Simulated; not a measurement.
# Cl3HSn: molecular dynamics

Aim: follow the molecule's vibrations and see whether its bonds hold. The start is relaxed first. Runs: 100 steps of 1 fs under a Nosé-Hoover thermostat, set from 3000 K to 6000 K by a schedule; 100 steps of 1 fs under a Nosé-Hoover thermostat at 1000 K; 100 steps of 0.5 fs at constant energy (fourth-order Milne integrator), with velocities drawn for 500 K. SMILES of the start: [Cl][SnH]([Cl])[Cl].

Method: RKS LDA/def2-SVP.

## Step 1: The starting structure

Bond lengths: Sn1–Cl2 2.410 Å, Sn1–Cl3 2.410 Å, Sn1–H4 1.739 Å, Sn1–Cl5 2.408 Å. Angles: Cl2–Sn1–Cl3 109.4°, Cl2–Sn1–H4 109.5°, Cl2–Sn1–Cl5 109.5°, Cl3–Sn1–H4 109.5°, Cl3–Sn1–Cl5 109.5°, H4–Sn1–Cl5 109.5°.

As a file:

```xyz
5

Sn    0.0000    0.0000    0.0000
Cl    0.0000    0.0000    2.4100
Cl    2.2726    0.0000   -0.8025
H    -0.8195    1.4198   -0.5794
Cl   -1.1351   -1.9666   -0.8025
```

## Step 2: Relaxing the start

Contents of input.yaml:

```yaml
crystal:
  periodic: [false, false, false]
  atoms:
    - { symbol: Sn, position_ang: [0.0, 0.0, 0.0] }
    - { symbol: Cl, position_ang: [0.0, 0.0, 2.41] }
    - { symbol: Cl, position_ang: [2.2726, 0.0, -0.8025] }
    - { symbol: H, position_ang: [-0.8195, 1.4198, -0.5794] }
    - { symbol: Cl, position_ang: [-1.1351, -1.9666, -0.8025] }
basis:
  gaussian: { orbitals: def2-SVP }
hamiltonian:
  xc: lda
relax:
  f_tol: 0.02
  max_steps: 40
```

On the command line:

```bash
dft run input.yaml --threads 2 --pin off --max-ram 3072MiB --backend cpu --events-out ev --progress --plain --runs-dir out
```

Log, shortened:

```text
Warning: RAYON_NUM_THREADS=2 ignored (pool sized by the plan → 2); use --threads N
[...]
Functional definition: SPW92
[...]
934 factors; their error is unknown
[...]
mean field -43275.96239487 eV, -1590.3622845107 hartree, gradient 4.5e-5 eV, S^2 0.000000; 0 other end points of the search recorded, 0 dependent functions left out
[...]
reference -43275.96242863 eV, -1590.3622857514 hartree; 37, 37 occupied and 48, 48 virtual orbitals, 934 factors
relax step   1: F+E_penalty+E_count = -43275.96239487 eV  Δ(F+E_penalty+E_count) = +0.000e0 eV  max|allowed force component| = 1.177e0 eV/Å  Δτ_max = 0.0000 Å  (23 SCF iters, accepted)
[...]
relax step   3: F+E_penalty+E_count = -43276.14602742 eV  Δ(F+E_penalty+E_count) = -4.560e-2 eV  max|allowed force component| = 4.131e-2 eV/Å  Δτ_max = 0.0420 Å  (23 SCF iters, accepted)
[...]
relax step   4: F+E_penalty+E_count = -43276.14615896 eV  Δ(F+E_penalty+E_count) = -1.315e-4 eV  max|allowed force component| = 3.677e-3 eV/Å  Δτ_max = 0.0043 Å  (24 SCF iters, accepted)
934 factors; their error is unknown
[...]
mean field -43276.14615896 eV, -1590.3690377165 hartree, gradient 5.4e-5 eV, S^2 0.000000; 1 other end points of the search recorded, 0 dependent functions left out
[...]
reference -43276.14619275 eV, -1590.3690389582 hartree; 37, 37 occupied and 48, 48 virtual orbitals, 934 factors
Total energy: -43276.14619275 eV, -1590.3690389582 hartree
Atom 0 at    -0.015660     0.027924    -0.010994 Å, force    -0.001567     0.002729    -0.001233 eV/Å
Atom 1 at     0.024892    -0.042796     2.308094 Å, force    -0.000257     0.000417     0.000448 eV/Å
Atom 2 at     2.184541    -0.042757    -0.745092 Å, force     0.000265     0.000482    -0.000349 eV/Å
Atom 3 at    -0.821364     1.423596    -0.580903 Å, force     0.002102    -0.003677     0.001463 eV/Å
Atom 4 at    -1.054410    -1.912768    -0.745505 Å, force    -0.000544     0.000049    -0.000328 eV/Å
Dipole moment:    -0.196928     0.341108    -0.139370 e Å
```

Run time: 2.3 s. Hardware: 2 threads of Intel Xeon 6975P-C (Granite Rapids), shared host; peak memory 0.14 GiB.

The steps of the relaxation:

| step | energy from step 1 (eV) | largest force component (eV/Å) |
| --- | --- | --- |
| 1 | 0.0000 | 1.1774 |
| 2 | -0.1380 | 0.7358 |
| 3 | -0.1836 | 0.0413 |
| 4 | -0.1838 | 0.0037 |

Step 1 is the start.

After: Bond lengths: Sn1–Cl2 2.321 Å, Sn1–Cl3 2.321 Å, Sn1–H4 1.709 Å, Sn1–Cl5 2.321 Å. Angles: Cl2–Sn1–Cl3 107.4°, Cl2–Sn1–H4 111.5°, Cl2–Sn1–Cl5 107.4°, Cl3–Sn1–H4 111.5°, Cl3–Sn1–Cl5 107.4°, H4–Sn1–Cl5 111.5°.

## Step 3: Run 1

100 steps of 1 fs under a Nosé-Hoover thermostat, set from 3000 K to 6000 K by a schedule, from the relaxed start.

Contents of input.yaml:

```yaml
crystal:
  periodic: [false, false, false]
  atoms:
    - { symbol: Sn, position_ang: [-0.01566, 0.027924, -0.010994] }
    - { symbol: Cl, position_ang: [0.024892, -0.042796, 2.308094] }
    - { symbol: Cl, position_ang: [2.184541, -0.042757, -0.745092] }
    - { symbol: H, position_ang: [-0.821364, 1.423596, -0.580903] }
    - { symbol: Cl, position_ang: [-1.05441, -1.912768, -0.745505] }
basis:
  gaussian: { orbitals: def2-SVP }
hamiltonian:
  xc: lda
md:
  timestep: 1.0
  n_steps: 100
  ensemble: nvt_nose_hoover
  temperature: 3000.0
  initial_velocities: maxwell_boltzmann
  seed: 923644
  nose_hoover: { tau: 20.0, chain_length: 5 }
  temperature_schedule:
    - { n_steps: 25, end_temperature: 3000.0 }
    - { n_steps: 75, end_temperature: 6000.0 }
```

On the command line:

```bash
dft run input.yaml --threads 2 --pin off --max-ram 3072MiB --backend cpu --events-out ev --progress --plain --runs-dir out
```

Log, shortened:

```text
Warning: RAYON_NUM_THREADS=2 ignored (pool sized by the plan → 2); use --threads N
[...]
[... 1 set-up line as earlier in the session ...]
[...]
934 factors; their error is unknown
[...]
mean field -43276.14615889 eV, -1590.3690377139 hartree, gradient 3.8e-5 eV, S^2 0.000000; 0 other end points of the search recorded, 0 dependent functions left out
[...]
reference -43276.14619268 eV, -1590.3690389557 hartree; 37, 37 occupied and 48, 48 virtual orbitals, 934 factors
md step     0: t =     0.00 fs  T =  3000.0 K (target 3000.0 K)  F+E_penalty+E_count = -43276.14615889 eV  E_kin = 1.163340 eV  conserved = -43274.98281890 eV  (23 SCF iters)
[...]
md step    12: t =    12.00 fs  T =  1986.1 K (target 3000.0 K)  F+E_penalty+E_count = -43275.71962035 eV  E_kin = 0.770175 eV  conserved = -43274.98151821 eV  (25 SCF iters)
[...]
md step    24: t =    24.00 fs  T =  1617.4 K (target 3000.0 K)  F+E_penalty+E_count = -43275.35632078 eV  E_kin = 0.627190 eV  conserved = -43274.98034141 eV  (24 SCF iters)
[...]
md step    36: t =    36.00 fs  T =  4036.5 K (target 3420.0 K)  F+E_penalty+E_count = -43275.29995393 eV  E_kin = 1.565260 eV  conserved = -43274.98202026 eV  (26 SCF iters)
[...]
md step    48: t =    48.00 fs  T =  4460.5 K (target 3900.0 K)  F+E_penalty+E_count = -43274.77508540 eV  E_kin = 1.729679 eV  conserved = -43274.98185196 eV  (26 SCF iters)
md step    49: t =    49.00 fs  T =  4271.2 K (target 3940.0 K)  F+E_penalty+E_count = -43274.68566520 eV  E_kin = 1.656280 eV  conserved = -43274.97963669 eV  (25 SCF iters)
```

## Step 4: The output, continued: dynamics from the start

Output, continued, shortened:

```text
md step    50: t =    50.00 fs  T =  4107.6 K (target 3980.0 K)  F+E_penalty+E_count = -43274.60843721 eV  E_kin = 1.592864 eV  conserved = -43274.97709391 eV  (26 SCF iters)
[...]
md step    62: t =    62.00 fs  T =  4353.4 K (target 4460.0 K)  F+E_penalty+E_count = -43274.62650462 eV  E_kin = 1.688167 eV  conserved = -43274.97913757 eV  (26 SCF iters)
[...]
md step    74: t =    74.00 fs  T =  3619.6 K (target 4940.0 K)  F+E_penalty+E_count = -43274.26319767 eV  E_kin = 1.403616 eV  conserved = -43274.98017861 eV  (30 SCF iters)
[...]
md step    86: t =    86.00 fs  T =  2973.9 K (target 5420.0 K)  F+E_penalty+E_count = -43273.70180337 eV  E_kin = 1.153204 eV  conserved = -43274.97957596 eV  (27 SCF iters)
[...]
md step    98: t =    98.00 fs  T =  5998.9 K (target 5900.0 K)  F+E_penalty+E_count = -43273.66636060 eV  E_kin = 2.326263 eV  conserved = -43274.97793529 eV  (33 SCF iters)
[...]
md step    99: t =    99.00 fs  T =  6313.1 K (target 5940.0 K)  F+E_penalty+E_count = -43273.63844018 eV  E_kin = 2.448110 eV  conserved = -43274.97782759 eV  (33 SCF iters)
[...]
md step   100: t =   100.00 fs  T =  6649.0 K (target 5980.0 K)  F+E_penalty+E_count = -43273.61749531 eV  E_kin = 2.578364 eV  conserved = -43274.97782142 eV  (106 SCF iters)
Total energy: -43273.61752662 eV, -1590.2761121920 hartree
Atom 0 at     0.159098    -0.379887    -0.349353 Å, force    -0.123998     3.643257     1.599393 eV/Å
Atom 1 at     0.179015    -0.094274     2.116979 Å, force    -0.182571    -0.392685    -1.094371 eV/Å
Atom 2 at     2.295560     0.942470    -0.027139 Å, force    -0.438816    -1.019826    -0.766200 eV/Å
Atom 3 at    -0.554139     1.161453    -1.397774 Å, force     0.662757    -1.572275     0.686582 eV/Å
Atom 4 at    -1.912357    -1.473444    -0.116068 Å, force     0.082629    -0.658470    -0.425403 eV/Å
Dipole moment:    -0.083556    -0.238187    -0.589235 e Å
```

Wall time 43 s (2 threads of Intel Xeon 6975P-C (Granite Rapids), shared host); peak memory 0.14 GiB.

## Step 5: The trajectory

One step in 8; energies are changes from step 0:

| time (fs) | T (K) | potential energy change (meV/atom) | conserved energy change (meV/atom) |
| --- | --- | --- | --- |
| 0.0 | 3000 | 0.0 | 0.00 |
| 8.0 | 2411 | 47.8 | 0.23 |
| 16.0 | 1643 | 120.0 | 0.34 |
| 24.0 | 1617 | 158.0 | 0.50 |
| 32.0 | 3012 | 159.2 | 0.61 |
| 40.0 | 4245 | 229.5 | 0.76 |
| 48.0 | 4460 | 274.2 | 0.19 |
| 56.0 | 4433 | 291.2 | 0.38 |
| 64.0 | 4625 | 285.0 | 0.45 |
| 72.0 | 3940 | 348.0 | 0.62 |
| 80.0 | 2763 | 463.1 | 0.90 |
| 88.0 | 3053 | 504.6 | 1.17 |
| 96.0 | 5438 | 481.6 | 0.84 |
| 100.0 | 6649 | 505.7 | 1.00 |

time (fs), T (K) and a bar:
```
      0.0       3000 #########
      4.0       2701 #######
      9.0       2345 #####
     13.0       1839 ##
     17.0       1643 #
     22.0       1525 
     26.0       1892 ##
     30.0       2622 ######
     35.0       3829 #############
     39.0       4241 ################
     43.0       4378 #################
     48.0       4460 #################
     52.0       4159 ###############
     57.0       4350 #################
     61.0       4256 ################
     65.0       4740 ###################
     70.0       4248 ################
     74.0       3620 ############
     78.0       2897 ########
     83.0       2876 ########
     87.0       2985 #########
     91.0       3883 ##############
     96.0       5438 #######################
    100.0       6649 ##############################
```

## Step 6: Frames from the trajectory

Positions (Å) and forces (eV/Å):

```xyz
5
time_fs=12.0 T=1986 dE=0.4265
Sn    0.020    0.030   -0.043   -0.971   -1.949    1.167
Cl    0.041   -0.042    2.352   -0.045   -0.094   -0.925
Cl    2.210    0.062   -0.683    0.640   -0.294   -0.285
H    -0.440    1.582   -0.396   -0.644    0.605   -0.399
Cl   -1.226   -2.030   -0.750    1.021    1.732    0.443
5
time_fs=25.0 T=1734 dE=0.7828
Sn    0.046    0.016   -0.067   -1.884   -0.582    1.000
Cl    0.058   -0.045    2.362   -0.044   -0.065   -1.287
Cl    2.268    0.173   -0.622    0.386   -0.308   -0.264
H    -0.579    1.657   -0.505    0.075   -1.065    0.068
Cl   -1.383   -2.092   -0.736    1.467    2.021    0.483
5
time_fs=38.0 T=4224 dE=0.9867
Sn    0.057   -0.028   -0.084   -1.813   -0.992   -0.090
Cl    0.081   -0.052    2.302   -0.051    0.066   -0.930
Cl    2.371    0.319   -0.546   -0.933   -0.295   -0.049
H    -1.188    1.008   -0.927    1.076   -0.285    0.586
Cl   -1.528   -2.067   -0.685    1.720    1.506    0.483
5
time_fs=50.0 T=4108 dE=1.5377
Sn    0.052   -0.103   -0.102    1.775   -1.443    0.598
Cl    0.107   -0.060    2.184   -0.109    0.057    0.400
Cl    2.469    0.494   -0.451   -1.776   -0.666   -0.013
H    -1.092    0.394   -1.068   -1.249    1.588   -1.377
Cl   -1.642   -1.964   -0.598    1.359    0.465    0.392
5
time_fs=62.0 T=4353 dE=1.5197
Sn    0.051   -0.192   -0.129   -0.031    1.320   -3.393
Cl    0.132   -0.066    2.077   -0.140    0.116    2.020
Cl    2.505    0.654   -0.351   -1.811   -1.016   -0.097
H    -0.829    0.855   -1.459    0.949   -0.572    1.275
Cl   -1.706   -1.832   -0.490    1.032    0.151    0.195
5
time_fs=75.0 T=3423 dE=1.9715
Sn    0.057   -0.279   -0.191    1.963    2.697   -0.932
Cl    0.152   -0.069    2.041   -0.145   -0.058    1.588
Cl    2.470    0.785   -0.245   -0.661   -1.129   -0.211
H     0.170    1.309   -0.974   -0.736   -0.677   -0.043
Cl   -1.737   -1.683   -0.364   -0.420   -0.833   -0.402
5
time_fs=88.0 T=3053 dE=2.5230
Sn    0.090   -0.340   -0.270    1.912    1.124    1.991
Cl    0.167   -0.074    2.073   -0.146   -0.308   -0.068
Cl    2.395    0.876   -0.139    0.034   -0.893   -0.352
H     0.230    1.191   -0.758   -0.488    1.525   -1.123
Cl   -1.790   -1.560   -0.244   -1.312   -1.448   -0.448
5
time_fs=100.0 T=6649 dE=2.5287
Sn    0.159   -0.380   -0.349   -0.124    3.643    1.599
Cl    0.179   -0.094    2.117   -0.183   -0.393   -1.094
Cl    2.296    0.943   -0.027   -0.439   -1.020   -0.766
H    -0.554    1.161   -1.398    0.663   -1.572    0.687
Cl   -1.912   -1.473   -0.116    0.083   -0.658   -0.425
```

Reading of run 1. Under a schedule from 3000 to 6000 K over 100 fs, the atoms average 5293 K over the last tenth of the run. Such a rate, of order 10^16 K/s, is far beyond any furnace or quench. The conserved energy strays from its start by at most 1.23 meV/atom, 0.5 % of the mean kinetic energy, so a step of 1 fs is short enough over this time. The bonds all hold.

## Step 7: Run 2

100 steps of 1 fs under a Nosé-Hoover thermostat at 1000 K, from the relaxed start.

Edit input.yaml of step 3 so:

```diff
@@ -16,8 +16,4 @@
   ensemble: nvt_nose_hoover
-  temperature: 3000.0
+  temperature: 1000.0
   initial_velocities: maxwell_boltzmann
-  seed: 923644
-  nose_hoover: { tau: 20.0, chain_length: 5 }
-  temperature_schedule:
-    - { n_steps: 25, end_temperature: 3000.0 }
-    - { n_steps: 75, end_temperature: 6000.0 }
+  seed: 227462
```

On the command line:

```bash
dft run input.yaml --threads 2 --pin off --max-ram 3072MiB --backend cpu --events-out ev --progress --plain --runs-dir out
```

Log, shortened:

```text
Warning: RAYON_NUM_THREADS=2 ignored (pool sized by the plan → 2); use --threads N
[...]
[... 1 set-up line as earlier in the session ...]
[...]
934 factors; their error is unknown
[...]
mean field -43276.14615889 eV, -1590.3690377139 hartree, gradient 3.8e-5 eV, S^2 0.000000; 0 other end points of the search recorded, 0 dependent functions left out
[...]
reference -43276.14619268 eV, -1590.3690389557 hartree; 37, 37 occupied and 48, 48 virtual orbitals, 934 factors
md step     0: t =     0.00 fs  T =  1000.0 K  F+E_penalty+E_count = -43276.14615889 eV  E_kin = 0.387780 eV  conserved = -43275.75837890 eV  (23 SCF iters)
[...]
md step    12: t =    12.00 fs  T =   392.6 K  F+E_penalty+E_count = -43275.90961203 eV  E_kin = 0.152224 eV  conserved = -43275.75778910 eV  (24 SCF iters)
[...]
md step    24: t =    24.00 fs  T =   387.4 K  F+E_penalty+E_count = -43275.90611805 eV  E_kin = 0.150227 eV  conserved = -43275.75802625 eV  (24 SCF iters)
[...]
md step    36: t =    36.00 fs  T =   877.0 K  F+E_penalty+E_count = -43276.08673047 eV  E_kin = 0.340066 eV  conserved = -43275.75828385 eV  (24 SCF iters)
[...]
md step    48: t =    48.00 fs  T =   485.3 K  F+E_penalty+E_count = -43275.92269052 eV  E_kin = 0.188175 eV  conserved = -43275.75780102 eV  (26 SCF iters)
md step    49: t =    49.00 fs  T =   454.7 K  F+E_penalty+E_count = -43275.91011325 eV  E_kin = 0.176315 eV  conserved = -43275.75783766 eV  (25 SCF iters)
md step    50: t =    50.00 fs  T =   428.7 K  F+E_penalty+E_count = -43275.89939144 eV  E_kin = 0.166260 eV  conserved = -43275.75790238 eV  (25 SCF iters)
```

## Step 8: More of the same log: dynamics from the start

The log, continued, shortened:

```text
md step    51: t =    51.00 fs  T =   404.9 K  F+E_penalty+E_count = -43275.88950809 eV  E_kin = 0.157026 eV  conserved = -43275.75796465 eV  (25 SCF iters)
[...]
md step    63: t =    63.00 fs  T =   223.2 K  F+E_penalty+E_count = -43275.81158938 eV  E_kin = 0.086536 eV  conserved = -43275.75788181 eV  (26 SCF iters)
[...]
md step    75: t =    75.00 fs  T =   317.2 K  F+E_penalty+E_count = -43275.83907809 eV  E_kin = 0.123016 eV  conserved = -43275.75774773 eV  (25 SCF iters)
[...]
md step    87: t =    87.00 fs  T =   805.5 K  F+E_penalty+E_count = -43276.00386896 eV  E_kin = 0.312339 eV  conserved = -43275.75816100 eV  (24 SCF iters)
[...]
md step    99: t =    99.00 fs  T =   683.5 K  F+E_penalty+E_count = -43275.91282362 eV  E_kin = 0.265056 eV  conserved = -43275.75792103 eV  (24 SCF iters)
[...]
md step   100: t =   100.00 fs  T =   617.2 K  F+E_penalty+E_count = -43275.88414721 eV  E_kin = 0.239346 eV  conserved = -43275.75782546 eV  (24 SCF iters)
Total energy: -43275.88418042 eV, -1590.3594101828 hartree
Atom 0 at     0.036245     0.041768     0.013483 Å, force    -2.566921     1.236286     1.169498 eV/Å
Atom 1 at    -0.118098    -0.055632     2.348193 Å, force     0.242501     0.014454    -0.211874 eV/Å
Atom 2 at     2.032169    -0.120714    -0.878178 Å, force     2.482190    -0.005851    -0.808849 eV/Å
Atom 3 at    -0.878789     1.456740    -0.486016 Å, force     0.388947    -0.424639     0.129412 eV/Å
Atom 4 at    -0.931226    -1.869276    -0.737180 Å, force    -0.546717    -0.820250    -0.278187 eV/Å
Dipole moment:    -0.025132     0.342832    -0.165789 e Å
```

Wall time 41 s (2 threads of Intel Xeon 6975P-C (Granite Rapids), shared host); peak memory 0.14 GiB.

## Step 9: Frames and traces

One step in 4; energies are changes from step 0:

| time (fs) | T (K) | potential energy change (meV/atom) | conserved energy change (meV/atom) |
| --- | --- | --- | --- |
| 0.0 | 1000 | 0.0 | 0.00 |
| 4.0 | 902 | 7.7 | 0.05 |
| 8.0 | 686 | 24.4 | 0.04 |
| 12.0 | 393 | 47.3 | 0.12 |
| 16.0 | 221 | 60.7 | 0.11 |
| 20.0 | 202 | 62.3 | 0.14 |
| 24.0 | 387 | 48.0 | 0.07 |
| 28.0 | 615 | 30.8 | 0.06 |
| 32.0 | 804 | 16.7 | 0.04 |
| 36.0 | 877 | 11.9 | 0.02 |
| 40.0 | 793 | 19.3 | 0.07 |
| 44.0 | 656 | 30.7 | 0.07 |
| 48.0 | 485 | 44.7 | 0.12 |
| 52.0 | 381 | 53.3 | 0.08 |
| 56.0 | 289 | 61.0 | 0.12 |
| 60.0 | 262 | 63.5 | 0.06 |
| 64.0 | 212 | 67.9 | 0.11 |
| 68.0 | 231 | 66.9 | 0.09 |
| 72.0 | 268 | 64.6 | 0.10 |
| 76.0 | 350 | 59.1 | 0.11 |
| 80.0 | 493 | 49.2 | 0.09 |
| 84.0 | 659 | 38.1 | 0.10 |
| 88.0 | 841 | 26.3 | 0.04 |
| 92.0 | 910 | 24.0 | 0.07 |
| 96.0 | 859 | 30.9 | 0.01 |
| 100.0 | 617 | 52.4 | 0.11 |

time (fs), T (K) and a bar:
```
      0.0       1000 ##############################
      4.0        902 ##########################
      9.0        613 ###############
     13.0        333 #####
     17.0        202 
     22.0        271 ###
     26.0        509 ############
     30.0        712 ###################
     35.0        879 #########################
     39.0        818 #######################
     43.0        699 ###################
     48.0        485 ###########
     52.0        381 #######
     57.0        278 ###
     61.0        251 ##
     65.0        207 
     70.0        255 ##
     74.0        293 ###
     78.0        423 ########
     83.0        610 ###############
     87.0        805 #######################
     91.0        900 ##########################
     96.0        859 #########################
    100.0        617 ################
```

## Step 10: Frames from the trajectory

Positions (Å) and forces (eV/Å):

```xyz
5
time_fs=12.0 T=393 dE=0.2365
Sn    0.009    0.022   -0.011   -1.858    1.335    0.844
Cl   -0.005   -0.043    2.304    0.008   -0.073    0.181
Cl    2.075   -0.059   -0.753    2.498   -0.226   -0.803
H    -0.526    1.613   -0.485   -0.197   -0.512    0.042
Cl   -1.006   -1.881   -0.736   -0.451   -0.525   -0.264
5
time_fs=25.0 T=450 dE=0.2162
Sn    0.015    0.028    0.001   -1.796    1.078    0.912
Cl   -0.038   -0.046    2.307    0.080   -0.065    0.302
Cl    2.058   -0.086   -0.795    2.484   -0.144   -0.803
H    -0.636    1.538   -0.462   -0.184   -0.080   -0.078
Cl   -0.973   -1.870   -0.737   -0.583   -0.789   -0.333
5
time_fs=38.0 T=842 dE=0.0752
Sn   -0.002    0.048    0.023    0.203   -0.294   -0.288
Cl   -0.067   -0.051    2.324    0.164    0.024    0.273
Cl    2.145   -0.118   -0.871   -0.102    0.205    0.223
H    -0.971    1.306   -0.526   -0.044    0.462   -0.130
Cl   -0.964   -1.892   -0.751   -0.221   -0.397   -0.078
5
time_fs=50.0 T=429 dE=0.2468
Sn   -0.020    0.068    0.040    0.707   -0.758   -1.214
Cl   -0.088   -0.056    2.350    0.171    0.083    0.036
Cl    2.231   -0.142   -0.935   -1.406    0.369    0.796
H    -1.083    1.280   -0.596    0.410    0.038    0.163
Cl   -0.965   -1.929   -0.769    0.119    0.268    0.219
5
time_fs=62.0 T=237 dE=0.3284
Sn   -0.029    0.077    0.045    1.227   -0.954   -1.144
Cl   -0.102   -0.058    2.378    0.133    0.066   -0.340
Cl    2.266   -0.151   -0.971   -1.734    0.336    0.974
H    -0.832    1.493   -0.561    0.174   -0.242    0.150
Cl   -0.963   -1.957   -0.778    0.200    0.795    0.360
5
time_fs=75.0 T=317 dE=0.3071
Sn   -0.021    0.074    0.037    1.607   -1.295   -0.329
Cl   -0.113   -0.057    2.394    0.108   -0.003   -0.622
Cl    2.229   -0.148   -0.969   -1.393    0.181    0.847
H    -0.469    1.627   -0.419   -0.401    0.292   -0.188
Cl   -0.952   -1.954   -0.774    0.079    0.823    0.292
5
time_fs=88.0 T=841 dE=0.1317
Sn    0.006    0.058    0.023    0.326   -0.165    0.454
Cl   -0.119   -0.056    2.383    0.162   -0.035   -0.588
Cl    2.129   -0.135   -0.928    0.018    0.044    0.249
H    -0.501    1.632   -0.379   -0.291   -0.014   -0.141
Cl   -0.937   -1.915   -0.756   -0.215    0.171    0.025
5
time_fs=100.0 T=617 dE=0.2620
Sn    0.036    0.042    0.013   -2.567    1.236    1.169
Cl   -0.118   -0.056    2.348    0.242    0.015   -0.212
Cl    2.032   -0.121   -0.878    2.482   -0.006   -0.809
H    -0.879    1.457   -0.486    0.389   -0.425    0.129
Cl   -0.931   -1.869   -0.737   -0.547   -0.820   -0.278
```

Reading of run 2. Against a set 1000 K the second half averages 488 K, going from 429 to 617 K over that half; 50 meV/atom has gone into potential energy, and a thermostat that acts over some 100 fs has not made it up in 100 fs. The conserved energy strays from its start by at most 0.15 meV/atom, 0.3 % of the mean kinetic energy, which is good for a step of 1 fs. The bonding pattern survives the run.

(Part 1 of 2 ends here.)
